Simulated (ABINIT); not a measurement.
# TaGe (P6_3/mmc) in ABINIT: single point with PBEsol

Aim: the single point of TaGe with PBEsol.

All numbers are computed with ABINIT 10.8.3 (patched build); they aren't measurements. Logs are shortened: lines on timing, memory, paths and dates and some standing lists are left out, and cuts for length are marked. The log counts tension as positive stress, the text compression.

## (1) The crystal as given

It takes space group P6_3/mmc (No. 194, hexagonal). The conventional cell has a = 3.915 Å, b = 3.915 Å, c = 5.003 Å, α = 90.00°, β = 90.00°, γ = 120.00°. Around Ta (site symmetry -3m) lie 2 Ta at 2.50 Å and 6 Ge at 2.58 Å. Ge (site symmetry -6m2) has 6 Ta at 2.58 Å as nearest neighbours.

The cell was built by a generator and needn't be a form met in nature.

## (2) Single point, PBEsol, spin-orbit coupling, no magnetisation

The input, run.abi:

```
# Pseudopotentials
pp_dirpath "./"
pseudos "Ta.GGA_PBE-dft.xml, Ge.GGA_PBE-dft.xml"

# Structure
acell 3.91540489 3.9154048918 5.00271687 Angstrom
rprim
     1.0000000000     0.0000000000     0.0000000000
    -0.5000000011     0.8660254032     0.0000000000
     0.0000000000     0.0000000000     1.0000000000
ntypat 2
znucl 73 32
natom 4
typat 1 1 2 2
xcart
     0.0000000000     0.0000000000     0.0000000000
     0.0000000000     0.0000000000     4.7268823817
    -0.0000000433     4.2718394356     2.3634411908
     3.6995214884     2.1359196858     7.0903235725

# Plane-wave basis
ecut 380.959407 eV
pawecutdg 28.0
pawxcdev 0
pawovlp 30

# k points
kptopt 4
ngkpt 6 6 4
nshiftk 1
shiftk 0.0 0.0 0.0

# Exchange and correlation
ixc -116133

# Bands and occupations
nband 66
occopt 3
tsmear 0.00183747

# Spin
nspinor 2
nspden 1
pawspnorb 1

# SCF cycle
nstep 100
tolvrs 1.0e-9

# Output
iomode 3
prtwf 0
prtden 0
prteig 0
prtebands 0
enunit 2
```

Potentials or basis: unnamed-code PAW PBE default generated set, frozen core.

The run is started by

```
$ abinit run.abi > log 2>&1
```

run.abo:

```text
[... set-up lines left out ...]
 ETOT  1  -306.83545371116    -3.068E+02 5.383E+00 6.606E+00
 ETOT  2  -309.09647171784    -2.261E+00 1.141E-01 4.215E+00
 ETOT  3  -309.08277198387     1.370E-02 3.601E-02 1.402E+00
 ETOT  4  -309.07837943751     4.393E-03 8.699E-03 5.401E-02
 ETOT  5  -309.07799802462     3.814E-04 1.029E-02 7.750E-03
 ETOT  6  -309.07797704700     2.098E-05 5.617E-03 9.767E-04
 ETOT  7  -309.07797728620    -2.392E-07 4.507E-03 2.863E-04
 ETOT  8  -309.07797495181     2.334E-06 3.362E-03 1.566E-05
 ETOT  9  -309.07797494182     9.985E-09 4.257E-03 7.653E-07
 ETOT 10  -309.07797494256    -7.405E-10 3.233E-03 5.322E-07
 ETOT 11  -309.07797494066     1.905E-09 2.609E-03 7.923E-08
 ETOT 12  -309.07797493993     7.283E-10 1.799E-03 5.046E-09
 ETOT 13  -309.07797493990     3.473E-11 1.065E-03 1.051E-10

 At SCF step   13       nres2   =  1.05E-10 < tolvrs=  1.00E-09 =>converged.

 Cartesian components of stress tensor (hartree/bohr^3)
  sigma(1 1)= -4.54417871E-04  sigma(3 2)=  0.00000000E+00
  sigma(2 2)= -4.54417857E-04  sigma(3 1)=  0.00000000E+00
  sigma(3 3)= -2.26847647E-03  sigma(2 1)=  5.18114326E-11

--- !ResultsGS
iteration_state: {dtset: 1, }
comment   : Summary of ground state results
lattice_vectors:
- [  7.3990429,   0.0000000,   0.0000000, ]
- [ -3.6995215,   6.4077591,   0.0000000, ]
- [  0.0000000,   0.0000000,   9.4537648, ]
lattice_lengths: [   7.39904,    7.39904,    9.45376, ]
lattice_angles: [ 90.000,  90.000, 120.000, ] # degrees, (23, 13, 12)
lattice_volume:   4.4821513E+02
convergence: {deltae:  3.473E-11, res2:  1.051E-10, residm:  1.065E-03, diffor: null, }
etotal    :  -3.09077975E+02
entropy   :   0.00000000E+00
fermie    :   3.21612291E-01
cartesian_stress_tensor: # hartree/bohr^3
- [ -4.54417871E-04,   5.18114326E-11,   0.00000000E+00, ]
- [  5.18114326E-11,  -4.54417857E-04,   0.00000000E+00, ]
- [  0.00000000E+00,   0.00000000E+00,  -2.26847647E-03, ]
pressure_GPa:   3.1160E+01
xred      :
- [  0.0000E+00,   0.0000E+00,  -1.6815E-10, Ta]
- [  0.0000E+00,   0.0000E+00,   5.0000E-01, Ta]
- [  3.3333E-01,   6.6667E-01,   2.5000E-01, Ge]
- [  6.6667E-01,   3.3333E-01,   7.5000E-01, Ge]
cartesian_forces: # hartree/bohr
- [ -3.71514833E-26,  -6.44953324E-26,  -0.00000000E+00, ]
- [ -3.73152464E-26,  -6.46108919E-26,  -0.00000000E+00, ]
- [  3.72333649E-26,   6.45531122E-26,  -0.00000000E+00, ]
- [  3.72333649E-26,   6.45531122E-26,  -0.00000000E+00, ]
force_length_stats: {min:   7.44303743E-26, max:   7.46122977E-26, mean:   7.45213301E-26, }
...

 Integrated electronic density in atomic spheres:
 ------------------------------------------------
 Atom  Sphere_radius  Integrated_density
    1        2.63806         11.71714966
    2        2.63806         11.71714966
    3        2.63806         13.76640691
    4        2.63806         13.76640691

================================================================================

 ----iterations are completed or convergence reached----

 Mean square residual over all n,k,spin=   32.032E-07; max=  10.648E-04
 reduced coordinates (array xred) for    4 atoms
       0.000000000000      0.000000000000     -0.000000000168
       0.000000000000      0.000000000000      0.499999999832
       0.333333333333      0.666666666667      0.249999999832
       0.666666666667      0.333333333333      0.749999999832
 rms dE/dt=  3.1838E-25; max dE/dt=  4.0390E-28; dE/dt below (all hartree)
    1      -0.000000000000      0.000000000000      0.000000000000
    2       0.000000000000      0.000000000000      0.000000000000
    3      -0.000000000000     -0.000000000000      0.000000000000
    4      -0.000000000000     -0.000000000000      0.000000000000

 cartesian coordinates (angstrom) at end:
    1      0.00000000000000     0.00000000000000    -0.00000000084121
    2      0.00000000000000     0.00000000000000     2.50135843415879
    3     -0.00000000347130     2.26056006674156     1.25067921665879
    4      1.95770244326435     1.13028003337078     3.75203765165879

 cartesian forces (hartree/bohr) at end:
    1     -0.00000000000000    -0.00000000000000    -0.00000000000000
    2     -0.00000000000000    -0.00000000000000    -0.00000000000000
    3      0.00000000000000     0.00000000000000    -0.00000000000000
    4      0.00000000000000     0.00000000000000    -0.00000000000000
 frms,max,avg= 4.3024926E-26 6.4610892E-26   0.000E+00  0.000E+00  0.000E+00 h/b

 cartesian forces (eV/Angstrom) at end:
    1     -0.00000000000000    -0.00000000000000    -0.00000000000000
    2     -0.00000000000000    -0.00000000000000    -0.00000000000000
    3      0.00000000000000     0.00000000000000    -0.00000000000000
    4      0.00000000000000     0.00000000000000    -0.00000000000000
 frms,max,avg= 2.2124306E-24 3.3224256E-24   0.000E+00  0.000E+00  0.000E+00 e/A
 length scales=  7.399042914140  7.399042917542  9.453764769759 bohr
              =  3.915404890000  3.915404891800  5.002716870000 angstroms
 Fermi (or HOMO) energy (hartree) =   0.32161   Average Vxc (hartree)=  -0.44674
 Eigenvalues (hartree) for nkpt=  22  k points:
 kpt#   1, nband= 66, wtk=  0.00694, kpt=  0.0000  0.0000  0.0000 (reduced coord)
  -2.16956   -2.16956   -2.16061   -2.16061   -1.14516   -1.14516   -1.12969   -1.12969
  -0.88061   -0.88061   -0.85693   -0.85693   -0.84173   -0.84173   -0.81286   -0.81286
  -0.56527   -0.56527   -0.56514   -0.56514   -0.56384   -0.56384   -0.56333   -0.56333
  -0.54456   -0.54456   -0.54364   -0.54364   -0.54347   -0.54347   -0.54286   -0.54286
  -0.54249   -0.54249   -0.54219   -0.54219   -0.11701   -0.11701    0.07521    0.07521
   0.12104    0.12104    0.16131    0.16131    0.16163    0.16163    0.19194    0.19194
   0.24929    0.24929    0.24979    0.24979    0.32932    0.32932    0.34423    0.34423
   0.39085    0.39085    0.41499    0.41499    0.45422    0.45422    0.47763    0.47763
   0.49910    0.50042
      occupation numbers for kpt#   1
   1.00000    1.00000    1.00000    1.00000    1.00000    1.00000    1.00000    1.00000
   1.00000    1.00000    1.00000    1.00000    1.00000    1.00000    1.00000    1.00000
   1.00000    1.00000    1.00000    1.00000    1.00000    1.00000    1.00000    1.00000
   1.00000    1.00000    1.00000    1.00000    1.00000    1.00000    1.00000    1.00000
   1.00000    1.00000    1.00000    1.00000    1.00000    1.00000    1.00000    1.00000
   1.00000    1.00000    1.00000    1.00000    1.00000    1.00000    1.00000    1.00000
   1.00000    1.00000    1.00000    1.00000    0.01482    0.01482    0.00000    0.00000
   0.00000    0.00000    0.00000    0.00000    0.00000    0.00000    0.00000    0.00000
   0.00000    0.00000
 prteigrs : prtvol=0 or 1, do not print more k-points.

 Fermi (or HOMO) energy (eV) =   8.75152   Average Vxc (eV)= -12.15631
 Eigenvalues (   eV  ) for nkpt=  22  k points:
 kpt#   1, nband= 66, wtk=  0.00694, kpt=  0.0000  0.0000  0.0000 (reduced coord)
 -59.03669  -59.03669  -58.79318  -58.79318  -31.16126  -31.16126  -30.74053  -30.74053
 -23.96261  -23.96261  -23.31820  -23.31820  -22.90461  -22.90461  -22.11911  -22.11911
 -15.38178  -15.38178  -15.37815  -15.37815  -15.34282  -15.34282  -15.32897  -15.32897
 -14.81816  -14.81816  -14.79322  -14.79322  -14.78846  -14.78846  -14.77196  -14.77196
 -14.76200  -14.76200  -14.75384  -14.75384   -3.18405   -3.18405    2.04654    2.04654
   3.29354    3.29354    4.38948    4.38948    4.39823    4.39823    5.22283    5.22283
   6.78362    6.78362    6.79720    6.79720    8.96136    8.96136    9.36700    9.36700
  10.63560   10.63560   11.29247   11.29247   12.35986   12.35986   12.99706   12.99707
  13.58128   13.61721
 prteigrs : prtvol=0 or 1, do not print more k-points.

--- !EnergyTerms
iteration_state     : {dtset: 1, }
comment             : Components of total free energy in Hartree
kinetic             :  3.58409719925041E+01
hartree             :  8.47120500339862E+01
xc                  : -2.17359420855484E+01
Ewald energy        : -2.12380757311636E+02
psp_core            :  1.53266231804715E+01
local_psp           : -2.13522866046553E+02
PAW spherical_terms :  2.68258365538763E+00
internal            : -3.09077336581388E+02
'-kT*entropy'       : -6.46690331989082E-04
total_energy        : -3.09077983271720E+02
total_energy_eV     : -8.41044038293562E+03
...

--- !EnergyTermsDC
iteration_state     : {dtset: 1, }
comment             : '"Double-counting" decomposition of free energy'
band_energy         : -2.80231652970837E+01
Ewald energy        : -2.12380757311636E+02
psp_core            :  1.53266231804715E+01
xc_dc               : -8.63495613546817E+01
PAW spherical_terms :  2.34953253336558E+00
internal            : -3.09077328249564E+02
'-kT*entropy'       : -6.46690331989082E-04
total_energy_dc     : -3.09077974939896E+02
total_energy_dc_eV  : -8.41044015621515E+03
...

--- !EnergyTermsWithPAWCore
iteration_state     : {dtset: 1, }
comment             : 'Components of total free energy, including PAW core contributions'
Total energy        : -3.26922964542079E+04
Total energy DC     : -3.26922964458761E+04
Total energy (eV)   : -8.89602706083566E+05
Total energy DC (eV): -8.89602705856845E+05
...

 Cartesian components of stress tensor (hartree/bohr^3)
  sigma(1 1)= -4.54417871E-04  sigma(3 2)=  0.00000000E+00
  sigma(2 2)= -4.54417857E-04  sigma(3 1)=  0.00000000E+00
  sigma(3 3)= -2.26847647E-03  sigma(2 1)=  5.18114326E-11

-Cartesian components of stress tensor (GPa)         [Pressure=  3.1160E+01 GPa]
- sigma(1 1)= -1.33694353E+01  sigma(3 2)=  0.00000000E+00
- sigma(2 2)= -1.33694349E+01  sigma(3 1)=  0.00000000E+00
- sigma(3 3)= -6.67408819E+01  sigma(2 1)=  1.52434497E-06

== END DATASET(S) ==============================================================
================================================================================

 -outvars: echo values of variables after computation  --------
            acell      7.3990429141E+00  7.3990429175E+00  9.4537647698E+00 Bohr
           etotal     -3.0907797494E+02
            fcart     -3.7151483294E-26 -6.4495332440E-26 -0.0000000000E+00
                      -3.7315246414E-26 -6.4610891939E-26 -0.0000000000E+00
                       3.7233364854E-26  6.4553112189E-26 -0.0000000000E+00
                       3.7233364854E-26  6.4553112189E-26 -0.0000000000E+00
            rprim      1.0000000000E+00  0.0000000000E+00  0.0000000000E+00
                      -5.0000000110E-01  8.6602540320E-01  0.0000000000E+00
                       0.0000000000E+00  0.0000000000E+00  1.0000000000E+00
           strten     -4.5441787115E-04 -4.5441785663E-04 -2.2684764662E-03
                       0.0000000000E+00  0.0000000000E+00  5.1811432587E-11
           xangst      0.0000000000E+00  0.0000000000E+00 -8.4120757501E-10
                       0.0000000000E+00  0.0000000000E+00  2.5013584342E+00
                      -3.4712968750E-09  2.2605600667E+00  1.2506792167E+00
                       1.9577024433E+00  1.1302800334E+00  3.7520376517E+00
             xred      0.0000000000E+00  0.0000000000E+00 -1.6815014658E-10
                       0.0000000000E+00  0.0000000000E+00  4.9999999983E-01
                       3.3333333333E-01  6.6666666667E-01  2.4999999983E-01
                       6.6666666667E-01  3.3333333333E-01  7.4999999983E-01
 Calculation completed.
```

Run time: 2.2 min. Hardware: 1 thread of AMD EPYC 9R45 (Zen 5), shared host; peak memory 0.31 GiB.

What came out:

| Property | Result |
| --- | --- |
| Free energy | -8410.4402 eV |
| Pressure | 31.2 GPa |
| Band gap on the k mesh | none (metal or under the smearing width) |

Stress tensor (GPa, compression positive):
```
13.37  0.00  0.00
 0.00 13.37  0.00
 0.00  0.00 66.74
```

Caveat: the pressure on the cell as given is tens of GPa; the PAW data sets were made with another functional, which shifts forces and pressure a little; the atomic spheres overlap.
